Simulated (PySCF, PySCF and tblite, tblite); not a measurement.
# C8H15+: a path driven as ring inversion, and NMR exchange

Aim: the barrier and rate of ring inversion in C8H15+ (`C[C+]1CCCCCC1`), and what it does to NMR lines.

Programs: PySCF 2.14.0 with density-fitted response routines of our own, and tblite 0.8.0. All values are computed, except where a source is named. Atoms count from 0 throughout.

## 1. The molecule as given

23 atoms, charge 1, multiplicity 1; geometry from: force field or distance geometry start.

Bonds of the start (Å): C0–C1 1.51, C0–H10 1.09, C0–H8 1.09, C0–H9 1.08, C1–C2 1.49, C1–C7 1.49, C2–C3 1.53, C2–H11 1.10, C2–H12 1.09, C3–C4 1.52, C3–H13 1.10, C3–H14 1.11, C4–C5 1.52, C4–H15 1.10, C4–H16 1.10, C5–C6 1.53, C5–H17 1.10, C5–H18 1.09, C6–C7 1.54, C6–H19 1.10, C6–H20 1.09, C7–H21 1.09, C7–H22 1.11.

## 2. GFN2-xTB relaxation, start minimum

The job: settings as JSON, then the geometry in Å.

```
{"job": {"xc": "GFN2-xTB", "basis": "xTB", "kind": "relax"}, "charge": 1, "multiplicity": 1}
C      2.444400    -0.549600     1.007900
C      1.192000    -0.167200     0.250600
C      0.491600    -1.232000    -0.518900
C     -0.933300    -1.469600    -0.014600
C     -1.955400    -0.433600    -0.441200
C     -1.687600     0.989800     0.034300
C     -0.441100     1.630400    -0.591600
C      0.870000     1.286600     0.132800
H      2.692000     0.205200     1.761200
H      3.275800    -0.643500     0.324000
H      2.296700    -1.500300     1.529900
H      0.469200    -0.974700    -1.586000
H      1.037400    -2.167400    -0.435300
H     -1.264400    -2.451500    -0.387800
H     -0.935800    -1.546900     1.090500
H     -2.940700    -0.738300    -0.059900
H     -2.030000    -0.434000    -1.539900
H     -1.625000     1.011800     1.131400
H     -2.550900     1.604800    -0.236300
H     -0.553900     2.719500    -0.538800
H     -0.377800     1.378100    -1.648100
H      1.684800     1.781000    -0.400500
H      0.837300     1.728100     1.146700
```

On the command line:

```bash
OMP_NUM_THREADS=1 python ens_run.py task.json out
```

One launch serves the whole session.

Standard output:

```text
step      E/eV     max force
  0    -661.93294    2.053
  1    -662.06238    0.752
  2    -662.10441    0.496
  3    -662.12763    0.315
  4    -662.14128    0.270
  5    -662.14898    0.271
  6    -662.15560    0.180
  7    -662.15935    0.124
  8    -662.16135    0.093
  9    -662.16276    0.107
 10    -662.16424    0.110
 11    -662.16575    0.097
 12    -662.16712    0.085
 13    -662.16850    0.084
 14    -662.17033    0.118
 15    -662.17300    0.150
 16    -662.17622    0.133
 17    -662.17906    0.126
 18    -662.18127    0.117
 19    -662.18319    0.095
 20    -662.18494    0.101
 21    -662.18657    0.079
 22    -662.18783    0.065
 23    -662.18880    0.067
 24    -662.18981    0.088
 25    -662.19110    0.076
 26    -662.19267    0.096
 27    -662.19438    0.097
 28    -662.19611    0.081
 29    -662.19774    0.077
 30    -662.19921    0.074
 31    -662.20047    0.073
 32    -662.20154    0.069
 33    -662.20241    0.068
 34    -662.20305    0.043
 35    -662.20347    0.041
 36    -662.20377    0.040
 37    -662.20403    0.044
 38    -662.20427    0.034
 39    -662.20451    0.040
 40    -662.20473    0.035
 41    -662.20496    0.043
 42    -662.20518    0.034
 43    -662.20536    0.027
 44    -662.20550    0.025
 45    -662.20562    0.035
 46    -662.20573    0.031
 47    -662.20580    0.016
 48    -662.20585    0.012
 49    -662.20587    0.014
 50    -662.20590    0.016
 51    -662.20594    0.012
 52    -662.20597    0.011
 53    -662.20599    0.008
 54    -662.20600    0.008
 55    -662.20601    0.009
 56    -662.20603    0.012
 57    -662.20605    0.012
 58    -662.20607    0.009
 59    -662.20608    0.008
 60    -662.20610    0.007
 61    -662.20611    0.008
 62    -662.20612    0.008
 63    -662.20613    0.008
 64    -662.20614    0.010
 65    -662.20616    0.015
 66    -662.20620    0.018
 67    -662.20623    0.013
 68    -662.20626    0.009
 69    -662.20628    0.011
 70    -662.20630    0.015
 71    -662.20633    0.019
 72    -662.20638    0.016
 73    -662.20642    0.016
 74    -662.20647    0.017
 75    -662.20651    0.015
 76    -662.20656    0.017
 77    -662.20661    0.015
 78    -662.20666    0.015
 79    -662.20670    0.014
 80    -662.20674    0.014
 81    -662.20676    0.009
 82    -662.20677    0.008
 83    -662.20678    0.007
 84    -662.20679    0.006
 85    -662.20680    0.006
 86    -662.20680    0.006
 87    -662.20681    0.006
 88    -662.20682    0.007
 89    -662.20682    0.008
 90    -662.20683    0.009
 91    -662.20684    0.007
 92    -662.20685    0.007
 93    -662.20685    0.005
 94    -662.20686    0.003
 95    -662.20686    0.003
 96    -662.20686    0.002
```

Run time: 0.54 s. Hardware: 1 thread of Arm Neoverse V2, shared host.

The energy fell by 0.274 eV, and the atoms moved 0.17 Å (root mean square).

## 3. Relaxed scan, ring torsion 5 driven

The job: settings as JSON, then the geometry in Å.

```
{"job": {"xc": "GFN2-xTB", "basis": "xTB", "coordinate": [["t", [5, 6, 7, 1], 1.0]], "kind": "drive"}, "charge": 1, "multiplicity": 1}
C      2.335410    -0.563208     1.021291
C      1.240115    -0.151117     0.154678
C      0.555866    -1.153705    -0.635780
C     -0.836397    -1.420959     0.035278
C     -1.922700    -0.459973    -0.418057
C     -1.700155     0.987527     0.017659
C     -0.450971     1.626277    -0.588794
C      0.831837     1.242039     0.144247
H      2.758216     0.245884     1.611288
H      3.121938    -1.034196     0.423342
H      2.000980    -1.364464     1.687893
H      0.341051    -0.797220    -1.645092
H      1.116219    -2.086667    -0.680895
H     -1.113328    -2.434523    -0.254098
H     -0.737612    -1.399784     1.121340
H     -2.867755    -0.806178     0.003931
H     -2.019048    -0.501207    -1.504599
H     -1.650585     1.042738     1.106730
H     -2.568082     1.566621    -0.296754
H     -0.547306     2.710634    -0.528212
H     -0.383109     1.370212    -1.647999
H      1.684983     1.787829    -0.292833
H      0.805680     1.620425     1.175514
```

Standard output:

```text
point  coordinate     E/eV
  0     49.700     -662.18088
  1     35.800     -662.11777
  2     21.400     -662.08307
  3      7.200     -662.05618
  4     -7.100     -662.04917
  5    -21.400     -662.06957
  6    -35.300     -662.09025
  7    -48.900     -662.08218
  8    -63.000     -662.06140
```

Run time: 2.5 s. Hardware: 1 thread of Arm Neoverse V2, shared host.

The highest point is number 4, 3.0 kcal/mol above the first.

## 4. Relaxed scan, ring torsion 0 driven

The job: settings as JSON, then the geometry in Å.

```
{"job": {"xc": "GFN2-xTB", "basis": "xTB", "coordinate": [["t", [7, 1, 2, 3], 1.0]], "kind": "drive"}, "charge": 1, "multiplicity": 1}
C      1.782998    -0.172738     1.305645
C      1.172949    -0.173661    -0.010438
C      0.718348    -1.410561    -0.610482
C     -0.797202    -1.564315    -0.223049
C     -1.685502    -0.378719    -0.569417
C     -1.481077     0.819836     0.364610
C     -0.345734     1.763791    -0.031228
C      0.896971     1.074796    -0.696927
H      1.693340     0.780491     1.823517
H      2.857276    -0.345410     1.154506
H      1.445581    -1.001720     1.928178
H      0.769933    -1.380771    -1.698898
H      1.238576    -2.286984    -0.225090
H     -1.136715    -2.444633    -0.768366
H     -0.868534    -1.774691     0.844763
H     -2.716560    -0.718381    -0.458847
H     -1.557021    -0.085717    -1.611654
H     -1.318831     0.443973     1.377131
H     -2.397465     1.409386     0.390011
H     -0.017158     2.313223     0.849597
H     -0.703808     2.485032    -0.764995
H      0.687945     0.916349    -1.753544
H      1.723642     1.779501    -0.589974
```

Standard output:

```text
point  coordinate     E/eV
  0    -68.400     -662.06324
  1    -54.400     -662.00100
  2    -40.300     -661.94045
  3    -25.200     -661.97992
  4    -11.600     -662.08414
  5      2.000     -662.07051
  6     15.800     -662.02951
  7     29.600     -661.96420
  8     44.200     -661.94386
  9     58.900     -662.01054
 10     72.800     -662.05638
```

Run time: 3.6 s. Hardware: 1 thread of Arm Neoverse V2, shared host.

The highest point is number 2, 2.8 kcal/mol above the first.

## 5. Relaxed scan, ring torsion 2 driven

The job: settings as JSON, then the geometry in Å.

```
{"job": {"xc": "GFN2-xTB", "basis": "xTB", "coordinate": [["t", [2, 3, 4, 5], 1.0]], "kind": "drive"}, "charge": 1, "multiplicity": 1}
C      2.431373    -0.406493    -0.345110
C      1.158898    -0.024853     0.244212
C      0.409855    -0.993860     1.029575
C     -0.847494    -1.490122     0.236262
C     -1.274927    -0.579570    -0.911236
C     -1.776102     0.797732    -0.476210
C     -0.815739     1.550331     0.451390
C      0.640977     1.320626     0.060141
H      3.110584    -0.767077     0.433907
H      2.909231     0.387015    -0.914039
H      2.288896    -1.283236    -0.986130
H      1.016187    -1.853617     1.311491
H      0.036637    -0.505182     1.933453
H     -0.591063    -2.464173    -0.180167
H     -1.676069    -1.626685     0.928989
H     -2.082904    -1.076698    -1.449283
H     -0.445809    -0.469152    -1.615225
H     -2.733713     0.689684     0.032538
H     -1.951324     1.388904    -1.375608
H     -0.978750     1.249434     1.487014
H     -1.031385     2.616967     0.396195
H      0.844383     1.680650    -0.955807
H      1.285172     1.957460     0.689228
```

Standard output:

```text
point  coordinate     E/eV
  0    -52.800     -662.07734
  1    -39.700     -662.05332
  2    -26.600     -662.01875
  3    -13.500     -661.96140
  4     -0.300     -661.89175
  5     12.900     -661.81494
  6     26.100     -661.73378
  7     41.200     -662.00316
  8     54.000     -662.16804
  9     66.500     -662.20460
```

Wall time 2.8 s (1 thread of Arm Neoverse V2, shared host).

The highest point is number 6, 7.9 kcal/mol above the first.

## 6. Nudged elastic band, leg 2

The job: settings as JSON, then the geometry in Å.

```
{"job": {"xc": "GFN2-xTB", "basis": "xTB", "kind": "neb"}, "charge": 1, "multiplicity": 1}
C      1.785673    -0.170482     1.306225
C      1.172843    -0.174814    -0.008498
C      0.715179    -1.412649    -0.604544
C     -0.802311    -1.562424    -0.223684
C     -1.685702    -0.374044    -0.573061
C     -1.478664     0.824628     0.360263
C     -0.341267     1.765418    -0.037057
C      0.900878     1.072054    -0.699341
H      1.701428     0.785603     1.819689
H      2.858772    -0.348263     1.152331
H      1.446517    -0.995129     1.933476
H      0.770477    -1.386550    -1.692968
H      1.232372    -2.288897    -0.214525
H     -1.142128    -2.441608    -0.770529
H     -0.878606    -1.773076     0.843667
H     -2.718259    -0.710215    -0.465138
H     -1.553390    -0.081778    -1.615027
H     -1.316626     0.449093     1.372946
H     -2.393903     1.416034     0.385216
H     -0.012602     2.316637     0.842588
H     -0.697577     2.484980    -0.773249
H      0.692887     0.911133    -1.755819
H      1.728867     1.775235    -0.592968
```

Standard output:

```text
image   E - E0 / eV
  0       0.0000
  1       0.0302
  2       0.0080
  3       0.1132
  4       0.1567
  5       0.0499
  6       0.0078
```

Run time: 1.5 s. Hardware: 1 thread of Arm Neoverse V2, shared host; peak memory 0.2 GiB.

The highest point is number 4, 3.6 kcal/mol above the first.

## 7. Saddle search, leg 2

The job: settings as JSON, then the geometry in Å.

```
{"job": {"xc": "GFN2-xTB", "basis": "xTB", "kind": "saddle"}, "charge": 1, "multiplicity": 1}
C      2.179783    -0.013424     1.159832
C      1.156051    -0.169303     0.136132
C      0.483531    -1.442643    -0.021918
C     -0.929702    -1.539906    -0.651335
C     -1.797735    -0.273053    -0.688443
C     -1.507087     0.731266     0.426828
C     -0.370168     1.681055     0.058511
C      0.810833     0.970797    -0.688871
H      2.149686     0.983401     1.603981
H      3.161329    -0.064022     0.672758
H      2.151291    -0.777968     1.932596
H      1.161762    -1.982982    -0.704592
H      0.530221    -2.016907     0.907490
H     -0.860071    -1.937685    -1.663121
H     -1.451156    -2.293910    -0.060603
H     -2.834341    -0.598847    -0.605260
H     -1.709515     0.228148    -1.652954
H     -1.284012     0.199569     1.353380
H     -2.398443     1.332636     0.607053
H      0.016683     2.171042     0.951058
H     -0.735271     2.449776    -0.622343
H      0.451679     0.673219    -1.671829
H      1.624653     1.689740    -0.778351
```

Standard output:

```text
step      E/eV     max force
  0    -661.93866   0.0314
  1    -661.93511   0.1045
  2    -661.93730   0.0324
  3    -661.93500   0.0267
  4    -661.93299   0.0496
  5    -661.93106   0.0679
  6    -661.93018   0.0342
  7    -661.93010   0.0482
  8    -661.93032   0.0396
  9    -661.92969   0.1750
 10    -661.93050   0.0406
 11    -661.93082   0.0063
 12    -661.93096   0.0814
 13    -661.93097   0.0086
 14    -661.93112   0.0168
 15    -661.93128   0.0183
 16    -661.93145   0.0110
 17    -661.93165   0.0281
 18    -661.93154   0.0051
 19    -661.93167   0.0092
 20    -661.93179   0.0114
 21    -661.93191   0.0077
 22    -661.93207   0.0174
 23    -661.93223   0.0220
 24    -661.93239   0.0225
 25    -661.93254   0.0228
 26    -661.93269   0.0142
 27    -661.93284   0.0321
 28    -661.93298   0.0405
 29    -661.93313   0.0311
 30    -661.93322   0.0245
 31    -661.93331   0.0199
 32    -661.93334   0.0088
 33    -661.93335   0.0099
 34    -661.93336   0.0017
lowest wavenumbers (cm-1): -119.7 53.5 97.4 191.5 254.7 318.9
```

Run time: 8.9 s. Hardware: 1 thread of Arm Neoverse V2, shared host; peak memory 0.2 GiB.

Point group C1; 1 imaginary mode, 120i cm⁻¹, carried by C3, C2, H13, H14. Steps downhill from it reached both ends.

## 8. Nudged elastic band, leg 3

The job: settings as JSON, then the geometry in Å.

```
{"job": {"xc": "GFN2-xTB", "basis": "xTB", "kind": "neb"}, "charge": 1, "multiplicity": 1}
C      2.155133    -0.160394     1.251404
C      1.149752    -0.211136     0.203008
C      0.359425    -1.415022     0.006686
C     -0.851003    -1.295225    -0.913809
C     -1.939127    -0.404195    -0.305009
C     -1.399504     0.807680     0.454849
C     -0.408041     1.657578    -0.334146
C      0.948501     0.943716    -0.658830
H      1.932565     0.672311     1.927720
H      3.128045     0.107355     0.827802
H      2.240286    -1.079767     1.825222
H      1.064349    -2.147724    -0.420369
H      0.086102    -1.861637     0.970698
H     -0.546294    -0.906410    -1.886280
H     -1.262300    -2.289245    -1.086910
H     -2.545465    -0.990452     0.386250
H     -2.596152    -0.065476    -1.105788
H     -0.936071     0.485319     1.391022
H     -2.245654     1.441726     0.722121
H     -0.163741     2.537091     0.261414
H     -0.867176     1.996015    -1.261318
H      0.878698     0.598376    -1.694107
H      1.760752     1.664707    -0.576928
```

Standard output:

```text
image   E - E0 / eV
  0       0.0000
  1       0.0441
  2       0.1545
  3       0.1372
  4       0.0733
  5       0.0232
  6       0.0001
```

Wall time 1.4 s (1 thread of Arm Neoverse V2, shared host); peak memory 0.2 GiB.

The highest point is number 2, 3.6 kcal/mol above the first.

## 9. Saddle search, leg 3

The job: settings as JSON, then the geometry in Å.

```
{"job": {"xc": "GFN2-xTB", "basis": "xTB", "kind": "saddle"}, "charge": 1, "multiplicity": 1}
C      2.592077    -0.354708     0.746212
C      1.214032    -0.177441     0.314772
C      0.263375    -1.263166     0.446144
C     -0.734967    -1.387732    -0.722844
C     -1.919644    -0.410216    -0.658644
C     -1.718238     0.769205     0.287064
C     -0.553961     1.696229    -0.057435
C      0.828303     1.057247    -0.347121
H      2.808140     0.299052     1.597569
H      3.282787    -0.010627    -0.028856
H      2.827258    -1.379029     1.024621
H      0.763924    -2.210853     0.651916
H     -0.335828    -1.032568     1.341729
H     -0.182791    -1.257147    -1.654640
H     -1.114098    -2.409123    -0.722183
H     -2.807826    -0.946329    -0.324409
H     -2.132646    -0.041725    -1.662629
H     -1.632982     0.413820     1.316613
H     -2.624436     1.377831     0.264761
H     -0.421586     2.390182     0.774683
H     -0.818611     2.289424    -0.932165
H      0.818138     0.763912    -1.410767
H      1.599582     1.823762    -0.244389
```

Standard output:

```text
step      E/eV     max force
  0    -661.93308   0.0531
  1    -661.95451   0.0810
  2    -661.96914   0.1178
  3    -661.98114   0.1331
  4    -661.99826   0.1948
  5    -662.01024   0.1572
  6    -662.02511   0.0680
  7    -662.03503   0.1433
  8    -662.02843   0.0526
  9    -662.03243   0.0830
 10    -662.03720   0.0802
 11    -662.04300   0.0820
 12    -662.04885   0.0865
 13    -662.05375   0.0506
 14    -662.05744   0.1820
 15    -662.05590   0.0285
 16    -662.05750   0.0219
 17    -662.05887   0.0453
 18    -662.05823   0.0136
 19    -662.05880   0.0166
 20    -662.05873   0.0215
 21    -662.05801   0.0132
 22    -662.05665   0.0149
 23    -662.05524   0.0099
 24    -662.05318   0.0207
 25    -662.05104   0.0481
 26    -662.05240   0.0099
 27    -662.05119   0.0099
 28    -662.04945   0.0135
 29    -662.04764   0.0127
 30    -662.04495   0.0243
 31    -662.04228   0.0147
 32    -662.03915   0.0189
 33    -662.03587   0.0184
 34    -662.03244   0.0217
 35    -662.02885   0.0353
 36    -662.02542   0.0270
 37    -662.02169   0.0250
 38    -662.01779   0.0343
 39    -662.01389   0.0406
 40    -662.00537   0.1045
 41    -662.01313   0.0196
 42    -662.01090   0.0153
 43    -662.00774   0.0182
 44    -662.00458   0.0150
 45    -662.00050   0.0328
 46    -661.99665   0.0241
 47    -661.98870   0.0393
 48    -661.98113   0.0828
 49    -661.98667   0.0360
 50    -661.98466   0.0655
 51    -661.98127   0.0360
 52    -661.97608   0.0841
 53    -661.98000   0.0287
 54    -661.97728   0.0325
 55    -661.97444   0.0213
 56    -661.97194   0.0503
 57    -661.97357   0.0112
 58    -661.97244   0.0314
 59    -661.97313   0.0121
 60    -661.97272   0.0117
 61    -661.97212   0.0139
 62    -661.97151   0.0195
 63    -661.97090   0.0208
 64    -661.97020   0.0176
 65    -661.96924   0.0247
 66    -661.96838   0.0203
 67    -661.96685   0.0269
 68    -661.96528   0.0095
 69    -661.96409   0.1113
 70    -661.96489   0.0163
lowest wavenumbers (cm-1): -73.7 77.1 146.1 167.6 287.9 295.1
```

Run time: 15 s. Hardware: 1 thread of Arm Neoverse V2, shared host; peak memory 0.2 GiB.

The run did not converge, so its numbers are no properties of the molecule.

Point group C1; 1 imaginary mode, 74i cm⁻¹, carried by C0, H8, H9, C7.

## 10. Saddle search, leg 3

The job: settings as JSON, then the geometry in Å.

```
{"job": {"xc": "GFN2-xTB", "basis": "xTB", "kind": "saddle"}, "charge": 1, "multiplicity": 1}
C      2.629308    -0.327537     0.535542
C      1.212077    -0.152659     0.258344
C      0.264737    -1.196574     0.604060
C     -0.772817    -1.503569    -0.505202
C     -1.739869    -0.348471    -0.830928
C     -1.773414     0.750374     0.227852
C     -0.578392     1.699930     0.105529
C      0.744107     1.064718    -0.379466
H      2.786163    -0.096006     1.598937
H      3.254111     0.358711    -0.033486
H      2.965995    -1.357315     0.406646
H      0.761187    -2.122740     0.901428
H     -0.298580    -0.828101     1.472868
H     -0.233478    -1.806838    -1.404350
H     -1.330540    -2.372957    -0.157279
H     -2.741618    -0.765358    -0.934458
H     -1.490819     0.105810    -1.792142
H     -1.842156     0.317051     1.227022
H     -2.686434     1.335405     0.101148
H     -0.405860     2.197528     1.058838
H     -0.816800     2.473063    -0.622016
H      0.563673     0.751778    -1.424946
H      1.529419     1.823757    -0.413942
```

Standard output:

```text
step      E/eV     max force
  0    -661.94386   0.1451
  1    -661.95314   0.1078
  2    -661.95578   0.0947
  3    -661.95669   0.2249
  4    -661.95742   0.0692
  5    -661.95847   0.1403
  6    -661.95802   0.0202
  7    -661.95861   0.0181
  8    -661.95947   0.0456
  9    -661.95899   0.0094
 10    -661.95922   0.0339
 11    -661.95914   0.0077
 12    -661.95936   0.0073
 13    -661.95969   0.0073
 14    -661.96020   0.0152
 15    -661.96055   0.0316
 16    -661.96092   0.0153
 17    -661.96134   0.0305
 18    -661.96157   0.0516
 19    -661.96182   0.0462
 20    -661.96187   0.0169
 21    -661.96184   0.0024
lowest wavenumbers (cm-1): -86.6 77.3 144.7 166.6 287.6 294.4
```

Run time: 6.2 s. Hardware: 1 thread of Arm Neoverse V2, shared host; peak memory 0.2 GiB.

Point group C1; 1 imaginary mode, 87i cm⁻¹, carried by C0, H10, H8, C2. Steps downhill from it reached both ends.

## 11. Nudged elastic band, leg 4

The job: settings as JSON, then the geometry in Å.

```
{"job": {"xc": "GFN2-xTB", "basis": "xTB", "kind": "neb"}, "charge": 1, "multiplicity": 1}
C      2.431373    -0.406493    -0.345110
C      1.158898    -0.024853     0.244212
C      0.409855    -0.993860     1.029575
C     -0.847494    -1.490122     0.236262
C     -1.274927    -0.579570    -0.911236
C     -1.776102     0.797732    -0.476210
C     -0.815739     1.550331     0.451390
C      0.640977     1.320626     0.060141
H      3.110584    -0.767077     0.433907
H      2.909231     0.387015    -0.914039
H      2.288896    -1.283236    -0.986130
H      1.016187    -1.853617     1.311491
H      0.036637    -0.505182     1.933453
H     -0.591063    -2.464173    -0.180167
H     -1.676069    -1.626685     0.928989
H     -2.082904    -1.076698    -1.449283
H     -0.445809    -0.469152    -1.615225
H     -2.733713     0.689684     0.032538
H     -1.951324     1.388904    -1.375608
H     -0.978750     1.249434     1.487014
H     -1.031385     2.616967     0.396195
H      0.844383     1.680650    -0.955807
H      1.285172     1.957460     0.689228
```

Standard output:

```text
image   E - E0 / eV
  0       0.0000
  1       0.0180
  2       0.0652
  3       0.3292
  4       0.2707
  5      -0.0313
  6      -0.1194
```

Wall time 3.2 s (1 thread of Arm Neoverse V2, shared host); peak memory 0.2 GiB.

The highest point is number 3, 7.6 kcal/mol above the first.

[end of part 1 of 4]
